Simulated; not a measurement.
# SnPbSe2: levels at named points, part 3 of 4

Aim: the gap, band edges and levels at named points of SnPbSe2.

DFT PBE+D3(BJ), scalar-relativistic, plane waves, PAW. Earlier steps stand in the parts before.

## (4) Relaxation repeated from the new cell

input.yaml

```yaml
crystal:
  lattice:
    - [11.745202645, 0.0, -0.042800348]
    - [0.0, 8.5810198488, 0.0]
    - [-0.0172490198, 0.0, 4.3344116292]
  atoms:
    - { symbol: Pb, position: [0.6231501751, 0.3779193091, 0.4191644574] }
    - { symbol: Pb, position: [0.6231501751, 0.8720806909, 0.4191644574] }
    - { symbol: Pb, position: [0.8798922123, 0.125, 0.9172064633] }
    - { symbol: Sn, position: [0.8808830849, 0.625, 0.9101565807] }
    - { symbol: Pb, position: [0.3751451773, 0.125, 0.5880433493] }
    - { symbol: Sn, position: [0.3745221884, 0.625, 0.596778176] }
    - { symbol: Sn, position: [0.1214517359, 0.3779684686, 0.0959866499] }
    - { symbol: Sn, position: [0.1214517359, 0.8720315314, 0.0959866499] }
    - { symbol: Se, position: [0.1335495188, 0.125, 0.5237414604] }
    - { symbol: Se, position: [0.1425228457, 0.625, 0.5297194612] }
    - { symbol: Se, position: [0.6356462075, 0.125, 0.9542744528] }
    - { symbol: Se, position: [0.6469504117, 0.625, 0.9516677774] }
    - { symbol: Se, position: [0.3560077884, 0.3806743587, 0.0366734812] }
    - { symbol: Se, position: [0.3560077884, 0.8693256413, 0.0366734812] }
    - { symbol: Se, position: [0.8648344773, 0.3809054109, 0.4623815511] }
    - { symbol: Se, position: [0.8648344773, 0.8690945891, 0.4623815511] }
basis:
  ecutwfc: 420
kpoints:
  mp_grid: { grid: [4, 4, 6] }
hamiltonian:
  xc: pbe
  dispersion: d3bj
scf:
  occupations: { method: gaussian, width: 0.02 }
output:
  forces: true
  stress: true
  eigenvalues: true
relax:
  adjacent_minimum: "off"
  f_tol: 0.005
  max_steps: 80
  cell: { stress_tol: 0.05 }
```

Launch:

```console
dft run input.yaml --threads 4 --pin off --max-ram 10240MiB --backend cpu --events-out ev --progress --plain --runs-dir out
```

The program printed:

```text
Warning: RAYON_NUM_THREADS=4 ignored (pool sized by the plan → 4); use --threads N
Engine: dft, x86_64-unknown-linux-gnu
Pseudopotentials: kind: paw
Pseudopotential: Pb, paw, valence charge 14, recommended cutoff 420 eV (normal), Pb.paw
Pseudopotential: Sn, paw, valence charge 14, recommended cutoff 420 eV (normal), Sn.paw
Pseudopotential: Se, paw, valence charge 16, recommended cutoff 420 eV (normal), Se.paw
Functional definition: PBE
  parameter kappa = 0.804
  parameter beta = 0.06672455060314922
  exchange = pbe_x(kappa = kappa, mu = beta*pi^2/3)
  correlation = pbe_c(beta = beta)
Crystal: 16 atoms, lattice volume = 436.841 Å³
Basis set: ecut = 420 eV, 8561 PW (Γ), exchange–correlation on 160×120×60 points (8 copies of the dense FFT grid, shifted against one another)
Bands: 144, of which v1, the nominal top of the filled ones, is band 120 counted from 1 (119 counted from 0)
Symmetry: 2 space group operations
Space group: Pm (ITA 6), of the structure as read, at distance tolerance 7.6e-5 Å
k-points: 42 of 96 (time reversal used)
Non-local potential: Pb, projectors of the file, l = 0: 2, l = 1: 2, l = 2: 2, l = 3: 2
Non-local potential: Sn, projectors of the file, l = 0: 2, l = 1: 2, l = 2: 2, l = 3: 2
Non-local potential: Se, projectors of the file, l = 0: 2, l = 1: 2, l = 2: 3, l = 3: 1
PAW form: soft (Blöchl's): semilocal exchange-correlation on the pseudo side does not see the compensation charge
PAW one-centre angular grid: Pb, 590 points (default); XC on 64 Gauss nodes
PAW one-centre angular grid: Sn, 590 points (default); XC on 64 Gauss nodes
PAW one-centre angular grid: Se, 590 points (default); XC on 64 Gauss nodes
Initial density: superposition of atomic densities (neutral atoms: chi_scale 0, normalization atom), corrected by the library's trained network
Initial wavefunctions: pseudopotential atomic-orbital guess
Functional: x = pbe(κ = 0.804, μ = 0.2195149727645171), c = pbe(β = 0.06672455060314922)
SCF iter   1: F=—  HF=-115488.492115 eV  |F-HF|=—  |Δ(HF+E_count)|=         —  Δρ=1.28e-3  dr2=9.73e-3  ethr=1.77e-3  ⟨swp⟩=6.1  Hψ=22325  notcnv=0  defer=109
preconditioner: auto → Resta (q_TF=auto, 2.469 Å⁻¹)  ε∞=3.1  [insulator: Δε(μ)=0.710 eV  Ē_g=15.639 eV  σ=0.020 eV  W_gap=1.00  n_scr=112 (ndim 8)  ℏωp=22.5 eV  f_vac=0.003  D(μ)=0.00/eV (n_scr^D=0)  ε∞_Penn≈3.1]
SCF iter   2: F=—  HF=-115488.484531 eV  |F-HF|=—  |Δ(HF+E_count)|=   7.58e-3  Δρ=6.88e-4  dr2=2.42e-3  ethr=4.05e-6  ⟨swp⟩=2.0  Hψ=12247  notcnv=0  defer=716
SCF iter   3: F=—  HF=-115488.484929 eV  |F-HF|=—  |Δ(HF+E_count)|=   3.97e-4  Δρ=2.44e-4  dr2=2.27e-4  ethr=1.01e-6  ⟨swp⟩=3.0  Hψ=8989  notcnv=0  defer=716
SCF iter   4: F=—  HF=-115488.484912 eV  |F-HF|=—  |Δ(HF+E_count)|=   1.67e-5  Δρ=9.90e-5  dr2=3.45e-5  ethr=9.44e-8  ⟨swp⟩=2.0  Hψ=10336  notcnv=0  defer=716
SCF iter   5: F=—  HF=-115488.484889 eV  |F-HF|=—  |Δ(HF+E_count)|=   2.29e-5  Δρ=2.08e-5  dr2=2.09e-6  ethr=1.44e-8  ⟨swp⟩=2.0  Hψ=8656  notcnv=0  defer=716
SCF iter   6: F=—  HF=-115488.484889 eV  |F-HF|=—  |Δ(HF+E_count)|=   1.97e-7  Δρ=8.25e-6  dr2=2.75e-7  ethr=8.70e-10  ⟨swp⟩=2.0  Hψ=10336  notcnv=0  defer=716
SCF iter   7: F=-115488.484889 eV  HF=-115488.484889 eV  |F-HF|=3.67e-9  |Δ(HF+E_count)|=   2.16e-7  Δρ=1.90e-6  dr2=1.95e-8  ethr=4.17e-11  ⟨swp⟩=10.0  Hψ=32099  notcnv=0
SCF 1 converged in 7 iterations: F = -115488.484889 eV  dr2 = 1.95e-8
relax step   1: F+E_penalty+E_count = -115488.48488899 eV  Δ(F+E_penalty+E_count) = +0.000e0 eV  max|allowed force component| = 1.216e-3 eV/Å  Δτ_max = 0.0000 Å  P = -0.006 GPa  Ω = 436.841 Å³  (7 SCF iters, dr2 threshold 1.00e-7 eV, accepted)
Initial density: handed on by an earlier stage of this run
Initial wavefunctions: pseudopotential atomic-orbital guess (no wavefunctions were taken with the density)
iter 1 solved again at ethr=1.33e-7 eV; its pass at ethr=3.10e-3 eV (dr2=3.19e-4 eV) is discarded
SCF iter   1: F=—  HF=-115488.484922 eV  |F-HF|=—  |Δ(HF+E_count)|=         —  Δρ=2.11e-6  dr2=2.28e-8  ethr=1.33e-7  ⟨swp⟩=3.3  Hψ=40487  notcnv=0
eigensolver tolerance schedule: the retry pair's looser diagonalisation over-reported the residual by 13999.36 of it (diagonalisation noise at 1.50 of the residual, at the tolerance the schedule requests for it); recorded, not acted on — ethr = c·dr2/N_el stays at c = 1.0e-1
preconditioner: auto → Resta (q_TF=auto, 2.469 Å⁻¹)  ε∞=3.1  [insulator: Δε(μ)=0.706 eV  Ē_g=15.647 eV  σ=0.020 eV  W_gap=1.00  n_scr=112 (ndim 8)  ℏωp=22.5 eV  f_vac=0.002  D(μ)=0.00/eV (n_scr^D=0)  ε∞_Penn≈3.1]
SCF iter   2: F=—  HF=-115488.484889 eV  |F-HF|=—  |Δ(HF+E_count)|=   3.31e-5  Δρ=1.16e-6  dr2=6.70e-9  ethr=9.50e-12  ⟨swp⟩=3.2  Hψ=13204  notcnv=0
SCF iter   3: F=—  HF=-115488.484889 eV  |F-HF|=—  |Δ(HF+E_count)|=   5.68e-9  Δρ=6.16e-7  dr2=2.15e-9  ethr=2.79e-12  ⟨swp⟩=2.0  Hψ=7418  notcnv=0
iter 4 did not close the SCF: its close was put off for the readings that it lacked (scf_convergence_deferred on its scf_iter line)
SCF iter   4: F=-115488.484889 eV  HF=-115488.484889 eV  |F-HF|=5.82e-11  |Δ(HF+E_count)|=   2.75e-9  Δρ=1.15e-7  dr2=7.79e-11  ethr=1.00e-12  ⟨swp⟩=2.0  Hψ=11088  notcnv=0
iter 5 did not close the SCF: its close was put off for the readings that it lacked (scf_convergence_deferred on its scf_iter line)
SCF iter   5: F=-115488.484889 eV  HF=-115488.484889 eV  |F-HF|=1.46e-11  |Δ(HF+E_count)|=  5.82e-11  Δρ=6.38e-8  dr2=9.08e-12  ethr=1.00e-12  ⟨swp⟩=1.0  Hψ=6048  notcnv=0
iter 6 did not close the SCF: its close was put off for the readings that it lacked (scf_convergence_deferred on its scf_iter line)
SCF iter   6: F=-115488.484889 eV  HF=-115488.484889 eV  |F-HF|=1.46e-11  |Δ(HF+E_count)|=  1.46e-11  Δρ=9.71e-9  dr2=3.31e-13  ethr=1.00e-12  ⟨swp⟩=1.0  Hψ=6048  notcnv=0
iter 7 did not close the SCF: its close was put off for the readings that it lacked (scf_convergence_deferred on its scf_iter line)
SCF iter   7: F=-115488.484889 eV  HF=-115488.484889 eV  |F-HF|=0.00e0  |Δ(HF+E_count)|=  1.46e-11  Δρ=3.23e-9  dr2=5.22e-14  ethr=1.00e-12  ⟨swp⟩=1.0  Hψ=6048  notcnv=0
SCF iter   8: F=-115488.484889 eV  HF=-115488.484889 eV  |F-HF|=0.00e0  |Δ(HF+E_count)|=    0.00e0  Δρ=1.10e-9  dr2=1.13e-14  ethr=1.00e-12  ⟨swp⟩=2.0  Hψ=12485  notcnv=0
SCF 2 converged in 8 iterations: F = -115488.484889 eV  dr2 = 1.13e-14
relax step   2: F+E_penalty+E_count = -115488.48488900 eV  Δ(F+E_penalty+E_count) = -9.197e-9 eV  max|allowed force component| = 1.223e-3 eV/Å  Δτ_max = 0.0000 Å  P = -0.006 GPa  Ω = 436.841 Å³  stress off target by 1.27e-2 GPa  SCF on the basis re-selected at this cell (its energy is not comparable with the rows above)  (8 SCF iters)
basis re-selected at this cell: Δ(F+E_penalty+E_count) = -9.197e-9 eV, ΔP = +0.000 GPa vs the last step (what re-selecting the basis moved, of the pressure what is left beyond the Pulay correction that the steps carried, after the strain that the cell walked since its last selection, with what the two solves' SCF thresholds leave and, on support functions, any second-order correction that the steps lacked; it is no measure of the basis error at this ecutwfc). This SCF's stress stands 1.27e-2 GPa from its target on what of the cell is left free (relax.cell.stress_tol is 5.00e-2 GPa) and its largest allowed force component is 1.22e-3 eV/Å (relax.f_tol is 5.00e-3 eV/Å): within both
dispersion: the relaxed geometry stands within reach of a switch of an atom's C6, across which e_disp changes (each atom's share, over what another start of this relaxation can change, counted as every distance, since the cell relaxes too: site 3 (Sn), some 0.03 eV, crossed with farther neighbours; site 5 (Sn), some 0.03 eV, crossed with farther neighbours; site 6 (Sn), some 0.03 eV, crossed with farther neighbours; site 7 (Sn), some 0.03 eV, crossed with farther neighbours; some 0.11 eV in sum): a start on the other side of the switch can end at another minimum, lower or higher, and the walk did not compare the two: the deck asks for no search across the switch (relax.adjacent_minimum is not search) (hamiltonian.dispersion, Limitations)
SCF converged after 8 iterations
Free energy (F): -115488.484889 eV
Harris-Foulkes:  -115488.484889 eV  (|F-HF|=0.00e0)
Internal energy: -115488.484889 eV  (E = F + TS)
E sigma→0 (E₀):  -115488.484889 eV
Fermi energy:    9.306763 eV
--- Per-component energies (eV) ---
  E_band       = -3539.752895
  E_kinetic    = 2842.963981
  E_local      = -27178.538929  (includes V_loc(G=0)·N_el)
  E_nonlocal   = -3497.485759
  E_hartree    = 13489.019140
  E_xc         = -3252.889390
  E_vxc        = -1705.192843  (∫ρ·V_xc dr)
  E_paw        = -73440.744635  (= ΣΔE_a)
  E_vpaw       = -979.533117  (= ΣTr[D̂ρ^β])
  E_aug_tail   = -0.004506  (compensation charges beyond the density's cutoff)
  E_ewald      = -24444.865358
  E_disp       = -5.939433  (pairwise vdW)
  E_smearing   = -0.000000  (= −TS)
  E_closure    = 0.000000  (closes the sum)
  Σ components = -115488.484889   (vs F -115488.484889, Δ=0.00e0)
--- Forces (eV/Å), atoms counted from 1 ---
  atom   1  Pb    -0.00075029    -0.00122290     0.00033609
  atom   2  Pb    -0.00075029     0.00122290     0.00033609
  atom   3  Pb    -0.00036467     0.00000000     0.00085825
  atom   4  Sn     0.00005328     0.00000000    -0.00067833
  atom   5  Pb     0.00073397    -0.00000000    -0.00044943
  atom   6  Sn     0.00000194    -0.00000000     0.00064824
  atom   7  Sn     0.00011389     0.00026312     0.00000330
  atom   8  Sn     0.00011389    -0.00026312     0.00000330
  atom   9  Se    -0.00010694     0.00000000     0.00039523
  atom  10  Se     0.00042303     0.00000000     0.00026039
  atom  11  Se     0.00085947    -0.00000000    -0.00025036
  atom  12  Se     0.00104373    -0.00000000     0.00000599
  atom  13  Se    -0.00060153    -0.00030857    -0.00027070
  atom  14  Se    -0.00060153     0.00030857    -0.00027070
  atom  15  Se    -0.00008394     0.00029859    -0.00046368
  atom  16  Se    -0.00008394    -0.00029859    -0.00046368
  max |Σ_I F_I| component: 7.03e-8 eV/Å
--- Stress (GPa, compression-positive) ---
       -0.004570       0.000000       0.000091
        0.000000      -0.000907      -0.000000
        0.000091      -0.000000      -0.012729
  P = ⅓ Tr σ = -0.0061 GPa (-0.061 kbar)
--- Band table (eV; the first three rows and the last of 42) ---
  k-point 0: bands = ["-38.2697", "-38.2688", "-38.2519", "-38.2510", "-38.2444", "-38.1990", "-38.1989", "-38.1960", "-38.1959", "-38.1877", "-38.1877", "-38.1783", "-38.1782", "-38.1759", "-38.1758", "-38.1561", "-38.1555", "-38.1398", "-38.1320", "-38.1295", "-38.0294", "-38.0257", "-38.0246", "-38.0155", "-38.0138", "-38.0004", "-38.0004", "-37.9961", "-37.9961", "-37.9945", "-37.9945", "-37.9863", "-37.9863", "-37.9846", "-37.9846", "-37.9368", "-37.9346", "-37.9326", "-37.9312", "-37.9301", "-12.2517", "-12.2467", "-12.2357", "-12.2309", "-12.2270", "-12.2241", "-12.2200", "-12.2146", "-12.2121", "-12.2091", "-12.1995", "-12.1985", "-12.1940", "-12.1865", "-12.1844", "-12.1099", "-12.1054", "-12.0913", "-12.0719", "-12.0650", "-7.7878", "-7.7572", "-7.7473", "-7.7357", "-7.7173", "-7.6935", "-7.6471", "-7.6408", "-7.6302", "-7.6244", "-7.6165", "-7.6082", "-7.6040", "-7.6016", "-7.5987", "-7.5931", "-7.5908", "-7.5806", "-7.5777", "-7.5756", "-4.5454", "-4.1554", "-3.5753", "-3.5510", "-3.5081", "-3.3421", "-3.3360", "-2.9523", "0.6461", "0.6891", "1.2574", "1.6331", "1.7987", "2.5938", "3.2481", "3.6953", "4.2646", "5.6817", "5.7453", "5.7817", "5.8976", "6.1834", "6.3201", "6.6170", "6.7548", "7.1482", "7.2294", "7.3912", "7.4418", "7.5102", "7.5113", "7.5688", "7.7390", "7.8142", "8.0923", "8.1784", "8.2538", "8.4389", "8.6673", "8.7187", "9.8389", "10.0705", "10.1531", "10.3188", "10.3670", "10.9276", "10.9476", "11.5980", "11.6214", "12.0515", "12.0635", "12.2592", "12.5395", "12.7960", "12.8520", "13.0910", "13.6962", "13.8359", "13.9368", "13.9989", "14.1002", "14.1290", "14.4265", "14.8471"]
  k-point 1: bands = ["-38.2697", "-38.2688", "-38.2518", "-38.2510", "-38.2444", "-38.1990", "-38.1989", "-38.1960", "-38.1959", "-38.1877", "-38.1877", "-38.1782", "-38.1782", "-38.1759", "-38.1758", "-38.1561", "-38.1555", "-38.1398", "-38.1320", "-38.1295", "-38.0294", "-38.0257", "-38.0246", "-38.0155", "-38.0138", "-38.0004", "-38.0004", "-37.9961", "-37.9960", "-37.9945", "-37.9945", "-37.9863", "-37.9863", "-37.9846", "-37.9846", "-37.9368", "-37.9346", "-37.9326", "-37.9312", "-37.9301", "-12.2542", "-12.2456", "-12.2375", "-12.2304", "-12.2257", "-12.2246", "-12.2184", "-12.2139", "-12.2109", "-12.2082", "-12.2011", "-12.1972", "-12.1942", "-12.1873", "-12.1847", "-12.1122", "-12.1041", "-12.0894", "-12.0719", "-12.0657", "-7.7824", "-7.7675", "-7.7414", "-7.7365", "-7.7196", "-7.6867", "-7.6592", "-7.6522", "-7.6253", "-7.6177", "-7.6176", "-7.6093", "-7.6054", "-7.5999", "-7.5983", "-7.5929", "-7.5877", "-7.5825", "-7.5792", "-7.5771", "-4.4147", "-4.0342", "-3.5208", "-3.4719", "-3.4510", "-3.2569", "-3.2486", "-2.9525", "0.7177", "0.8007", "1.2554", "1.4136", "1.9443", "2.3154", "2.7582", "3.3629", "4.3977", "5.6515", "5.6686", "5.8976", "5.9246", "6.0117", "6.1156", "6.4682", "6.5066", "6.6537", "6.7147", "6.9339", "7.0361", "7.3980", "7.4158", "7.5372", "7.6140", "7.7164", "7.7214", "8.0180", "8.1425", "8.3547", "8.3741", "8.5422", "9.7930", "10.0977", "10.1106", "11.3780", "11.3830", "11.4065", "12.0053", "12.1891", "12.2283", "12.2370", "12.4622", "12.5860", "12.6572", "13.0584", "13.0718", "13.2240", "13.2709", "13.2794", "13.5757", "13.7970", "13.8805", "13.9033", "14.2144", "14.3088"]
  k-point 2: bands = ["-38.2697", "-38.2688", "-38.2518", "-38.2510", "-38.2444", "-38.1990", "-38.1989", "-38.1960", "-38.1959", "-38.1877", "-38.1877", "-38.1782", "-38.1782", "-38.1759", "-38.1759", "-38.1562", "-38.1555", "-38.1398", "-38.1320", "-38.1295", "-38.0294", "-38.0257", "-38.0246", "-38.0155", "-38.0138", "-38.0004", "-38.0004", "-37.9961", "-37.9960", "-37.9945", "-37.9945", "-37.9863", "-37.9863", "-37.9846", "-37.9846", "-37.9368", "-37.9345", "-37.9326", "-37.9312", "-37.9301", "-12.2593", "-12.2456", "-12.2403", "-12.2288", "-12.2287", "-12.2198", "-12.2175", "-12.2111", "-12.2080", "-12.2057", "-12.2024", "-12.1960", "-12.1945", "-12.1889", "-12.1854", "-12.1167", "-12.1022", "-12.0850", "-12.0719", "-12.0668", "-7.7892", "-7.7742", "-7.7366", "-7.7293", "-7.7260", "-7.6985", "-7.6699", "-7.6625", "-7.6251", "-7.6228", "-7.6120", "-7.6088", "-7.6005", "-7.5988", "-7.5948", "-7.5884", "-7.5844", "-7.5826", "-7.5785", "-7.5756", "-4.0686", "-3.7081", "-3.4733", "-3.3304", "-3.3048", "-3.0896", "-3.0720", "-2.9986", "0.4265", "1.1001", "1.1843", "1.3231", "1.8767", "2.3072", "2.3443", "2.7603", "4.6630", "4.6718", "4.9105", "5.0540", "5.0559", "5.8316", "5.8361", "6.3080", "6.4514", "6.5178", "6.5312", "6.6598", "6.8155", "7.0767", "7.2723", "7.2819", "7.4831", "7.8088", "7.8507", "7.8675", "7.9531", "8.2925", "8.5168", "8.9535", "10.0292", "10.1810", "10.6411", "10.7728", "11.1313", "11.1395", "11.4828", "11.5705", "12.0500", "12.0759", "12.6560", "12.6599", "12.7414", "12.8926", "13.7160", "13.7755", "13.8797", "13.8847", "14.0788", "14.1164", "14.4381", "14.4756", "14.6376", "14.6851"]
  k-point 41: bands = ["-38.2697", "-38.2688", "-38.2518", "-38.2510", "-38.2444", "-38.1990", "-38.1990", "-38.1960", "-38.1960", "-38.1877", "-38.1877", "-38.1782", "-38.1782", "-38.1759", "-38.1759", "-38.1562", "-38.1555", "-38.1398", "-38.1319", "-38.1295", "-38.0294", "-38.0257", "-38.0245", "-38.0155", "-38.0138", "-38.0004", "-38.0004", "-37.9961", "-37.9960", "-37.9945", "-37.9945", "-37.9863", "-37.9863", "-37.9846", "-37.9846", "-37.9368", "-37.9345", "-37.9326", "-37.9312", "-37.9301", "-12.2618", "-12.2441", "-12.2382", "-12.2363", "-12.2219", "-12.2217", "-12.2170", "-12.2111", "-12.2058", "-12.2041", "-12.2021", "-12.1968", "-12.1941", "-12.1882", "-12.1876", "-12.1190", "-12.1015", "-12.0824", "-12.0719", "-12.0674", "-7.8007", "-7.7690", "-7.7376", "-7.7289", "-7.7207", "-7.6862", "-7.6828", "-7.6721", "-7.6385", "-7.6151", "-7.6149", "-7.6089", "-7.6061", "-7.5953", "-7.5901", "-7.5831", "-7.5830", "-7.5796", "-7.5794", "-7.5782", "-3.5583", "-3.4474", "-3.4448", "-3.4251", "-3.1978", "-3.1548", "-3.1315", "-3.0629", "0.5845", "0.8553", "0.9053", "1.4145", "1.6766", "2.1874", "2.3781", "2.6234", "5.1177", "5.1662", "5.2744", "5.3347", "5.3989", "5.4030", "5.5498", "5.6004", "6.3251", "6.4406", "6.4804", "6.5004", "6.5409", "6.6006", "6.6120", "6.7858", "7.2103", "7.2346", "7.2695", "7.3061", "7.7286", "7.7671", "7.9444", "7.9745", "11.2261", "11.3387", "11.3477", "11.4519", "12.0903", "12.1131", "12.1405", "12.2606", "12.3341", "12.4458", "12.4815", "12.5595", "13.0067", "13.0616", "13.0741", "13.1222", "13.8036", "13.8782", "13.9353", "13.9702", "13.9875", "14.0435", "14.1264", "14.1792"]
--- Relaxed structure (1 steps of the walk, 1 accepted, 1 SCFs on fresh bases) ---
  F+E_penalty+E_count = -115488.48488900 eV   max|allowed force component| = 1.223e-3 eV/Å   (the final SCF, on the basis selected at the relaxed cell)
  cell:  # Å, volume = 436.8409 Å³
    - [11.745202645, 0.0, -0.042800348]
    - [0.0, 8.5810198488, 0.0]
    - [-0.0172490198, 0.0, 4.3344116292]
  atoms:
    - { symbol: Pb, position: [0.6231501751000001, 0.3779193091, 0.4191644574000001] }
    - { symbol: Pb, position: [0.6231501751000001, 0.8720806909, 0.4191644574000001] }
    - { symbol: Pb, position: [0.8798922123, 0.125, 0.9172064633000001] }
    - { symbol: Sn, position: [0.8808830849000002, 0.625, 0.9101565807000002] }
    - { symbol: Pb, position: [0.3751451773, 0.125, 0.5880433493] }
    - { symbol: Sn, position: [0.3745221884, 0.625, 0.596778176] }
    - { symbol: Sn, position: [0.1214517359, 0.3779684686, 0.0959866499] }
    - { symbol: Sn, position: [0.1214517359, 0.8720315314, 0.0959866499] }
    - { symbol: Se, position: [0.1335495188, 0.125, 0.5237414604] }
    - { symbol: Se, position: [0.14252284570000004, 0.625, 0.5297194612] }
    - { symbol: Se, position: [0.6356462075, 0.125, 0.9542744528000001] }
    - { symbol: Se, position: [0.6469504117000001, 0.625, 0.9516677774000001] }
    - { symbol: Se, position: [0.3560077884000001, 0.3806743587, 0.0366734812] }
    - { symbol: Se, position: [0.3560077884000001, 0.8693256413, 0.0366734812] }
    - { symbol: Se, position: [0.8648344773000001, 0.3809054109, 0.46238155110000007] }
    - { symbol: Se, position: [0.8648344773000001, 0.8690945891, 0.46238155110000007] }
```

It took 5.2 min on 4 threads of Intel Xeon at 2.50GHz (Skylake/Cascade Lake), shared host; peak memory 2.6 GiB.

Step by step:

```csv
step,energy from step 1 (eV/cell),largest force component (eV/Å),pressure (GPa),volume (Å³)
1,0.0000,0.0012,-0.01,436.84
2,0.0000,0.0012,-0.01,436.84
```

Step 1 is the start. Step 2 repeats the geometry before it on a plane-wave basis chosen anew for that cell, so its energy need not be comparable with the rows above.

|  | before | after | change |
| --- | --- | --- | --- |
| a (Å) | 11.745 | 11.745 | 0.0 % |
| b (Å) | 8.581 | 8.581 | 0.0 % |
| c (Å) | 4.334 | 4.334 | 0.0 % |
| volume (Å³/atom) | 27.30 | 27.30 | 0.0 % |
| shortest distance (Å) | 2.738 | 2.738 | 0.0 % |
| space group (0.01 Å) | Pm | Pm | same |

The run keeps the 2 symmetry operations of the start, so it could not have lowered the symmetry.

[end of part 3 of 4]
